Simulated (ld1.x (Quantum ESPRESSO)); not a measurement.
# Potentials for Tm that differ in a few settings, part 2 of 2

One potential is built and tested. Then a few of its settings are changed, to learn what that costs or gains.

ld1.x (Quantum ESPRESSO) 7.5; first potential LDA (PZ), scalar-relativistic. Step numbers count through all parts.

## 4. Logarithmic derivatives

Taken from the files of the generation run. The phase is arctan(r·u′/u) with u = r·R, unwrapped, with energies in Ry. A pole is an energy at which the radial function vanishes at the test radius. The pseudo phase is shifted by a multiple of π to meet the all-electron one at the reference energy. Levels narrower than the energy grid can be missing from the poles. The last column is the largest difference on the grid between −1 and +1 Ry.

| channel | radius (bohr) | reference (Ry) | poles AE | poles PS | window around the reference with phases within 0.05 rad (Ry) | largest difference near zero (rad) |
| --- | --- | --- | --- | --- | --- | --- |
| s | 2.52 | -3.93 | -3.82, 4.11 | -3.82, 3.51 | below -0.3 | 0.216 |
| p | 2.52 | -1.99 | -1.66 | -1.66 | below 1.2 | 0.021 |
| d | 2.52 | -0.07 | 1.31 | 1.30 | below 4.0 | 0.001 |
| f | 2.52 | -0.24 | -0.19, 4.90 | -0.19 | below 2.2 | 0.010 |

Phases (rad) along the scan:

```tsv
E (Ry)	s AE	s PS	d AE	d PS
-6.00	1.379	1.379	1.405	1.405
-5.48	1.363	1.363	1.397	1.397
-4.96	1.335	1.335	1.387	1.387
-4.44	1.261	1.261	1.376	1.376
-3.92	-1.397	-1.397	1.362	1.362
-3.40	-1.730	-1.730	1.345	1.345
-2.88	-1.784	-1.785	1.323	1.323
-2.36	-1.827	-1.829	1.292	1.292
-1.84	-1.875	-1.878	1.245	1.245
-1.32	-1.942	-1.949	1.166	1.166
-0.80	-2.050	-2.066	0.992	0.992
-0.28	-2.260	-2.308	0.382	0.382
0.24	-2.763	-2.922	-0.986	-0.986
0.76	-3.666	-3.856	-1.415	-1.416
1.28	-4.207	-4.305	-1.565	-1.567
1.80	-4.431	-4.491	-1.654	-1.655
2.32	-4.544	-4.590	-1.727	-1.730
2.84	-4.613	-4.654	-1.809	-1.815
3.36	-4.661	-4.701	-1.929	-1.942
3.88	-4.698	-4.740	-2.166	-2.202
4.40	-4.729	-4.778	-2.811	-2.936
4.92	-4.757	-4.817	-3.843	-3.936
```

## 5. Plane-wave convergence, by spherical Bessel functions

This step uses the generator's waves and projectors in a separate script. Basis: spherical Bessel functions vanishing at 20 bohr, q² up to the cutoff; potential fixed at the reference.

Even at 400 Ry an occupied level stays 27 mRy from its reference, so no cutoffs are read. The ghost test is not conclusive.

## 6. Now with functional BLYP; core correction a·sin(br)/r model core, default radius …

In full, the change is: functional BLYP; core correction a·sin(br)/r model core, default radius (core density twice the valence density) (was a·sin(br)/r model core inside 0.86 bohr).

Tm.in

```
 &input
   title='Tm', zed=69., rel=1, dft='BLYP', iswitch=3,
   config='[Xe] 4f13 5d0 6s2 6p0',
   nld=4, rlderiv=2.50, eminld=-6.0, emaxld=5.0, deld=0.02
 /
 &inputp
   pseudotype=2, tm=.true., lloc=0,
   nlcc=.true.,
   file_pseudopw='Tm.UPF', file_wfcaegen='ae.wfc', file_wfcncgen='nc.wfc', file_beta='beta', file_chi='chi'
 /
4
5P  2  1   6.00   0.00  2.10  2.10  0.0
5D  3  2   0.00   0.00  2.30  2.30  0.0
4F  4  3  13.00   0.00  0.80  0.80  0.0
5S  1  0   2.00   0.00  1.50  1.50  0.0
 &test
   configts(1)='4f13 5s2 5p6 5d0 6s2 6p0'
 /
```

Command:

```console
$ ld1.x < Tm.in > Tm.out
```

What the program wrote to Tm.out (without the banner and most projector matrices):

```text
     Program LD1 v.7.5
     --------------------------- All-electron run ----------------------------

     Tm
     scalar relativistic calculation

     atomic number is 69.00
     dft =BLYP   lsd =0 sic =0 latt =0  beta=0.20 tr2=1.0E-14
     Exchange-correlation= BLYP
                           (   1   3   1   3   0   0   0)
     mesh =1269 r(mesh) = 101.07810 a.u. xmin = -7.00 dx = 0.01250
     1 Ry =  13.60569312 eV, c = 137.03599908

     n l     nl                  e(Ry)          e(Ha)          e(eV)
     1 0     1S 1( 2.00)     -4358.3430     -2179.1715    -59298.2780
     2 0     2S 1( 2.00)      -735.3101      -367.6551    -10004.4040
     2 1     2P 1( 6.00)      -649.2029      -324.6015     -8832.8556
     3 0     3S 1( 2.00)      -165.2304       -82.6152     -2248.0741
     3 1     3P 1( 6.00)      -139.1635       -69.5817     -1893.4157
     4 0     4S 1( 2.00)       -32.5225       -16.2613      -442.4913
     4 1     4P 1( 6.00)       -23.9583       -11.9792      -325.9694
     3 2     3D 1(10.00)      -106.9946       -53.4973     -1455.7364
     5 0     5S 1( 2.00)        -3.9068        -1.9534       -53.1553
     5 1     5P 1( 6.00)        -1.9608        -0.9804       -26.6782
     4 2     4D 1(10.00)       -12.5926        -6.2963      -171.3306
     4 3     4F 1(13.00)        -0.2110        -0.1055        -2.8704
     5 2     5D 1( 0.00)        -0.0498        -0.0249        -0.6776
     6 0     6S 1( 2.00)        -0.2766        -0.1383        -3.7638
     6 1     6P 1( 0.00)        -0.0730        -0.0365        -0.9938

     final scf error:  9.7E-15 reached in  36 iterations

     Etot =  -27136.702692 Ry,  -13568.351346 Ha, -369213.649198 eV

     Ekin =   29501.096310 Ry,   14750.548155 Ha,  401382.863188 eV
     Encl =  -66701.215073 Ry,  -33350.607536 Ha, -907516.263213 eV
     Eh   =   10635.417364 Ry,    5317.708682 Ha,  144702.224895 eV
     Exc  =    -572.001294 Ry,    -286.000647 Ha,   -7782.474067 eV

     normalization and overlap integrals

     s(1S/1S) =  1.000000  <r> =   0.0200  <r2> =    0.0005  r(max) =   0.0126
     s(2S/2S) =  1.000000  <r> =   0.0849  <r2> =    0.0085  r(max) =   0.0718
     s(2P/2P) =  1.000000  <r> =   0.0754  <r2> =    0.0069  r(max) =   0.0588
     s(3S/3S) =  1.000000  <r> =   0.2210  <r2> =    0.0558  r(max) =   0.2026
     s(3P/3P) =  1.000000  <r> =   0.2203  <r2> =    0.0563  r(max) =   0.2001
     s(4S/4S) =  1.000000  <r> =   0.4978  <r2> =    0.2798  r(max) =   0.4623
     s(4P/4P) =  1.000000  <r> =   0.5284  <r2> =    0.3178  r(max) =   0.4860
     s(3D/3D) =  1.000000  <r> =   0.1999  <r2> =    0.0469  r(max) =   0.1638
     s(5S/5S) =  1.000000  <r> =   1.2302  <r2> =    1.7073  r(max) =   1.0952
     s(5P/5P) =  1.000000  <r> =   1.4760  <r2> =    2.4919  r(max) =   1.2566
     s(4D/4D) =  1.000000  <r> =   0.5716  <r2> =    0.3796  r(max) =   0.4983
     s(4F/4F) =  1.000001  <r> =   0.8126  <r2> =    0.9348  r(max) =   0.4983
     s(5D/5D) =  1.000000  <r> =   3.8441  <r2> =   20.0132  r(max) =   2.1509
     s(6S/6S) =  1.000000  <r> =   3.9514  <r2> =   17.9039  r(max) =   3.2900
     s(6P/6P) =  1.000000  <r> =   6.0698  <r2> =   43.2387  r(max) =   4.7870

     ------------------------ End of All-electron run ------------------------

     --------------------- Generating NC pseudopotential ---------------------

      Generating local pot.: lloc=0, matching radius rcloc =   1.5000

      Computing core charge for nlcc:

       r > 0.64 : true rho core
       r < 0.64 : rho core = a sin(br)/r    a=  80.34  b=   3.96

      Integrated core pseudo-charge :  20.81

      Wfc   5P  rcut= 2.098  Using Troullier-Martins method

      Wfc   5D  rcut= 2.318  Using Troullier-Martins method

      Wfc   4F  rcut= 0.791  Using Troullier-Martins method

     ------------------- End of pseudopotential generation -------------------

     [... the all-electron block is printed once more ...]


     Computing logarithmic derivative in   2.51472
     Computing logarithmic derivative in   2.51472
     Computing the partial wave expansion
       no projector for channel:   0
     R is outside the sphere for l=    1 j= 0.00
     R is outside the sphere for l=    2 j= 0.00
     R is outside the sphere for l=    3 j= 0.00

     ---------------------- Testing the pseudopotential ----------------------

     Tm
     scalar relativistic calculation

     atomic number is 69.00   valence charge is 23.00
     dft =BLYP   lsd =0 sic =0 latt =0  beta=0.20 tr2=1.0E-14
     mesh =1269 r(mesh) = 101.07810 xmin = -7.00 dx = 0.01250

     n l     nl             e AE (Ry)        e PS (Ry)    De AE-PS (Ry)
     4 3     4F   1(13.00)       -0.21097       -0.21066       -0.00030
     1 0     5S   1( 2.00)       -3.90685       -3.90686        0.00002
     2 1     5P   1( 6.00)       -1.96081       -1.96082        0.00000
     3 2     5D   1( 0.00)       -0.04980       -0.04980       -0.00000
     2 0     6S   1( 2.00)       -0.27664       -0.28689        0.01026  !
     3 1     6P   1( 0.00)       -0.07304       -0.07398        0.00093

     eps = 3.2E-15  iter = 25

     Etot =  -27136.702692 Ry,  -13568.351346 Ha, -369213.649198 eV
     Etotps =  -501.381374 Ry,    -250.690687 Ha,   -6821.641114 eV

     Ekin =     594.014945 Ry,     297.007473 Ha,    8081.985054 eV
     Encl =    -857.899477 Ry,    -428.949739 Ha,  -11672.317020 eV
     Ehrt =     422.363446 Ry,     211.181723 Ha,    5746.547435 eV
     Ecxc =    -121.850166 Ry,     -60.925083 Ha,   -1657.855960 eV
     (Ecc =     -62.678603 Ry,     -31.339302 Ha,    -852.785842 eV)
     Epseu=    -538.010122 Ry,    -269.005061 Ha,   -7320.000624 eV

     ---------------------- End of pseudopotential test ----------------------
```

Run time: 4.7 s. Hardware: 1 thread, shared host. (Generation and the later configuration tests together.)

The test run was repeated on this file; only its results are given.

Tm.test.in

```
 &input
   title='Tm', zed=69., rel=1, dft='BLYP', iswitch=2,
   config='[Xe] 4f13 5d0 6s2 6p0'
 /
 &test
   file_pseudo='Tm.UPF', nconf=8,
   configts(1)='4f13 5s2 5p6 5d0 6s2 6p0',
   configts(2)='4f13 5s2 5p6 5d0 6s1 6p0',
   configts(3)='4f13 5s2 5p6 5d0 6s0 6p0',
   configts(4)='4f12 5s2 5p6 5d0 6s0 6p0',
   configts(5)='4f13 5s2 5p6 5d0 6s0 6p1',
   configts(6)='4f14 5s2 5p6 5d0 6s0 6p0',
   configts(7)='4f13 5s2 5p6 5d0 6s0 6p2',
   configts(8)='4f11 5s2 5p6 5d0 6s0 6p0'
 /
```

1 test gave no usable energy difference (4f14 5s2 5p6 5d0 6s0 6p0).

Excitation and ionisation energies from 4f13 5s2 5p6 5d0 6s2 6p0, with the error of the potential.

| valence configuration | charge | ΔE all-electron (eV) | error AE − PS (meV) |
| --- | --- | --- | --- |
| 4f13 5s2 5p6 5d0 6s1 6p0 | +1 | 6.426 | -288 |
| 4f13 5s2 5p6 5d0 6s0 6p0 | +2 | 18.676 | -933 |
| 4f12 5s2 5p6 5d0 6s0 6p0 | +3 | 44.952 | -1436 |
| 4f13 5s2 5p6 5d0 6s0 6p1 | +1 | 10.228 | -464 |
| 4f13 5s2 5p6 5d0 6s0 6p2 | 0 | 6.124 | -375 |
| 4f11 5s2 5p6 5d0 6s0 6p0 | +4 | 90.821 | -2294 |

Compared with the first run, the largest error in the tests that it solved is -2294 meV (4f11 5s2 5p6 5d0 6s0 6p0).

## 7. Changed: waves 4f (bound): rc 1.14 bohr; core correction a·sin(br)/r model core, default radius …

In full, the change is: waves 4f (bound): rc 1.14 bohr; core correction a·sin(br)/r model core, default radius (core density twice the valence density) (was a·sin(br)/r model core inside 0.86 bohr).

Edit Tm.in of step 6 so:

```diff
@@ -1,3 +1,3 @@
  &input
-   title='Tm', zed=69., rel=1, dft='BLYP', iswitch=3,
+   title='Tm', zed=69., rel=1, dft='PZ', iswitch=3,
    config='[Xe] 4f13 5d0 6s2 6p0',
@@ -13,3 +13,3 @@
 5D  3  2   0.00   0.00  2.30  2.30  0.0
-4F  4  3  13.00   0.00  0.80  0.80  0.0
+4F  4  3  13.00   0.00  1.14  1.14  0.0
 5S  1  0   2.00   0.00  1.50  1.50  0.0
```

Command:

```console
$ ld1.x < Tm.in > Tm.out
```

Output in Tm.out (without the banner and most projector matrices):

```text
     Program LD1 v.7.5
     [... all-electron run as in step 2 ...]


     --------------------- Generating NC pseudopotential ---------------------

      Generating local pot.: lloc=0, matching radius rcloc =   1.5000

      Computing core charge for nlcc:

       r > 0.64 : true rho core
       r < 0.64 : rho core = a sin(br)/r    a=  80.19  b=   3.96

      Integrated core pseudo-charge :  20.80

      Wfc   5P  rcut= 2.098  Using Troullier-Martins method

      Wfc   5D  rcut= 2.318  Using Troullier-Martins method

      Wfc   4F  rcut= 1.151  Using Troullier-Martins method

     ------------------- End of pseudopotential generation -------------------

     [... all-electron run as in step 2 ...]


     Computing logarithmic derivative in   2.51472
     Computing logarithmic derivative in   2.51472
     Computing the partial wave expansion
       no projector for channel:   0
     R is outside the sphere for l=    1 j= 0.00
     R is outside the sphere for l=    2 j= 0.00
     R is outside the sphere for l=    3 j= 0.00

     ---------------------- Testing the pseudopotential ----------------------

     Tm
     scalar relativistic calculation

     atomic number is 69.00   valence charge is 23.00
     dft =PZ   lsd =0 sic =0 latt =0  beta=0.20 tr2=1.0E-14
     mesh =1269 r(mesh) = 101.07810 xmin = -7.00 dx = 0.01250

     n l     nl             e AE (Ry)        e PS (Ry)    De AE-PS (Ry)
     4 3     4F   1(13.00)       -0.24354       -0.24352       -0.00001
     1 0     5S   1( 2.00)       -3.93488       -3.93490        0.00002
     2 1     5P   1( 6.00)       -1.98802       -1.98803        0.00000
     3 2     5D   1( 0.00)       -0.07011       -0.07011       -0.00000
     2 0     6S   1( 2.00)       -0.29669       -0.30723        0.01054  !
     3 1     6P   1( 0.00)       -0.08604       -0.08709        0.00106

     eps = 6.1E-15  iter = 17

     Etot =  -27118.058820 Ry,  -13559.029410 Ha, -368959.986400 eV
     Etotps =  -492.516922 Ry,    -246.258461 Ha,   -6701.034100 eV

     Ekin =     491.923288 Ry,     245.961644 Ha,    6692.957295 eV
     Encl =    -848.897329 Ry,    -424.448664 Ha,  -11549.836546 eV
     Ehrt =     414.315813 Ry,     207.157906 Ha,    5637.053805 eV
     Ecxc =    -118.948539 Ry,     -59.474269 Ha,   -1618.377313 eV
     (Ecc =     -61.445746 Ry,     -30.722873 Ha,    -836.011959 eV)
     Epseu=    -430.910156 Ry,    -215.455078 Ha,   -5862.831340 eV

     ---------------------- End of pseudopotential test ----------------------
```

It took 3.4 s on 1 thread, shared host. (Generation and the later configuration tests together.)

The test run was repeated on this file; only its results are given.

1 test gave no usable energy difference.

Energies count from the reference configuration 4f13 5s2 5p6 5d0 6s2 6p0; the error is all-electron less pseudo. Spin-polarised rows fill open shells by Hund's rule and count from the unpolarised reference.

```tsv
valence configuration	charge	ΔE all-electron (eV)	error AE − PS (meV)
4f13 5s2 5p6 5d0 6s1 6p0	+1	6.681	-329
4f13 5s2 5p6 5d0 6s0 6p0	+2	18.994	-1215
4f12 5s2 5p6 5d0 6s0 6p0	+3	45.754	-1753
4f13 5s2 5p6 5d0 6s0 6p1	+1	10.510	-523
4f14 5s2 5p6 5d0 6s0 6p0	+1	8.586	-681
4f13 5s2 5p6 5d0 6s0 6p2	0	6.178	-424
4f11 5s2 5p6 5d0 6s0 6p0	+4	92.174	-2391
4f13 5s2 5p6 5d0 6s1 6p0 (spin-polarised)	+1	6.304	-370
```

Against the first potential, the loose cutoff is 300 Ry, the largest error in the tests that it solved is -2391 meV (4f11 5s2 5p6 5d0 6s0 6p0) and there is no bound ghost.

## 8. All runs side by side

What follows sums up all 2 parts.

Cutoffs, loose and tight: the cutoffs (Ry, on a coarse ladder) from which the occupation-weighted sum of valence levels, in a spherical-Bessel basis at the reference potential, stays within 10 and 1 mRy of its value at 400 Ry; empty and scattering waves don't count. Test errors are all-electron less pseudo; runs with another core, reference, functional or relativity have tests of their own. The phase difference is the largest within 1 Ry of zero, over the channels with partial waves. A dash means not determined.

```tsv
change	outcome	cutoff, loose	cutoff, tight	bound ghosts	largest test error (meV)	phase difference near zero (rad)
first potential	generated	–	–	not determined	-2683 (4 tests unsolved)	0.216
functional BLYP; core correction a·sin(br)/r model core, default radius (core density twice the valence density) (was a·sin(br)/r model core inside 0.86 bohr)	generated	–	–	not determined	-2294 (1 test unsolved)	0.213
waves 4f (bound): rc 1.14 bohr; core correction a·sin(br)/r model core, default radius (core density twice the valence density) (was a·sin(br)/r model core inside 0.86 bohr)	generated	300 Ry	over 300 Ry	none	-2391 (1 test unsolved)	0.216
```

In words: 

The first potential by itself. Already in the reference configuration the 6s level is off by 143 meV; it has no partial wave or projector of its own. By total energies transferability is poor: the largest error is 2683 meV on 92.2 eV, for 4f11 5s2 5p6 5d0 6s0 6p0. That test lies far up in energy; among those under 40 eV, nearer to bonding, the largest error is 1215 meV. Of the tests 4 gave no usable energy difference, which is a warning in itself.
